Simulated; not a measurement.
Debugging an atomisation energy of ClH4NOSi, SMILES N[SiH](O)Cl (unnamed code's Python interface).

`clh4nosi.xyz`
```text
8

N    -0.81220    0.75610   -0.19390
Si    0.46180   -0.23690   -0.16110
O     0.42970   -0.79980    1.36710
Cl    0.23170   -1.81460   -1.38360
H    -0.96300    1.14710   -1.17020
H    -0.65430    1.62430    0.37390
H     1.71480    0.51260   -0.50240
H    -0.31640   -1.24590    1.61440
```

Script `tae_clh4nosi.py`:
```python
from collections import Counter

import dft as az


def energy(molecule, charge=0, unpaired=0):
    calc = (
        molecule.calculation()
        .basis(gaussian='def2-TZVP')
        .functional('CAM-B3LYP')
        .stress()
    )
    if charge:
        calc = calc.charge(charge)
    if unpaired:
        calc = calc.spin('collinear', total=unpaired)
    return calc.run().report['free_energy_ev']


def main() -> None:
    geometry = az.Crystal.molecule_from_extxyz('clh4nosi.xyz')

    unpaired = {'N': 3, 'Si': 2, 'O': 2, 'Cl': 1, 'H': 1}
    counts = Counter(site.symbol for site in geometry.cartesian_sites)
    atom_energy = {s: energy(az.Crystal.molecule().atom(s, (0, 0, 0)), 0, unpaired[s]) for s in counts}
    whole = energy(geometry, 0, 0)
    for s, e in atom_energy.items():
        print(f'{s:2s} x{counts[s]}  {e:14.5f} eV')
    print(f'ClH4NOSi: {whole:.5f} eV')
    split = sum(counts[s] * e for s, e in atom_energy.items()) - whole
    print(f'atomisation energy (no zero-point term): {96.485332 * split:.1f} kJ/mol, {split / sum(counts.values()):.3f} eV an atom')


if __name__ == '__main__':
    main()
```

```console
$ python tae_clh4nosi.py
Traceback (most recent call last):
  File "tae_clh4nosi.py", line 35, in <module>
    main()
    ~~~~^^
  File "tae_clh4nosi.py", line 25, in main
    atom_energy = {s: energy(az.Crystal.molecule().atom(s, (0, 0, 0)), 0, unpaired[s]) for s in counts}
                      ~~~~~~^^^^^^^^^^^^^^^^^^^^^^^^^^^^^^^^^^^^^^^^^^^^^^^^^^^^^^^^^^
  File "tae_clh4nosi.py", line 17, in energy
    return calc.run().report['free_energy_ev']
           ~~~~~~~~^^
  ...
dft.RefusalError: invalid value for `basis.gaussian`: such a run doesn't read output.stress; remove what it names
```
(Library frames cut from the traceback.)

What is wrong, and how is it mended?

The fault: a molecule has no stress. Mended:

```diff
--- before
+++ after
@@ -10,3 +10,2 @@
         .functional('CAM-B3LYP')
-        .stress()
     )
```

After the fix:

```console
$ python tae_clh4nosi.py
N  x1     -1485.26905 eV
Si x1     -7874.34568 eV
O  x1     -2042.84733 eV
Cl x1    -12521.75822 eV
H  x4       -13.57334 eV
ClH4NOSi: -24007.25158 eV
atomisation energy (no zero-point term): 2772.8 kJ/mol, 3.592 eV an atom
```

Reading the output:
- Total energies depend on the basis set; only differences at equal settings carry meaning.
- The geometry is a force-field or estimated start, not a minimum of this method, and the basis set is short of its limit. All parts are taken at fixed geometry, without zero-point energy.
- Finished in 6.3 s on 1 thread of Arm Neoverse V2 (shared host), peak memory 0.42 GiB.
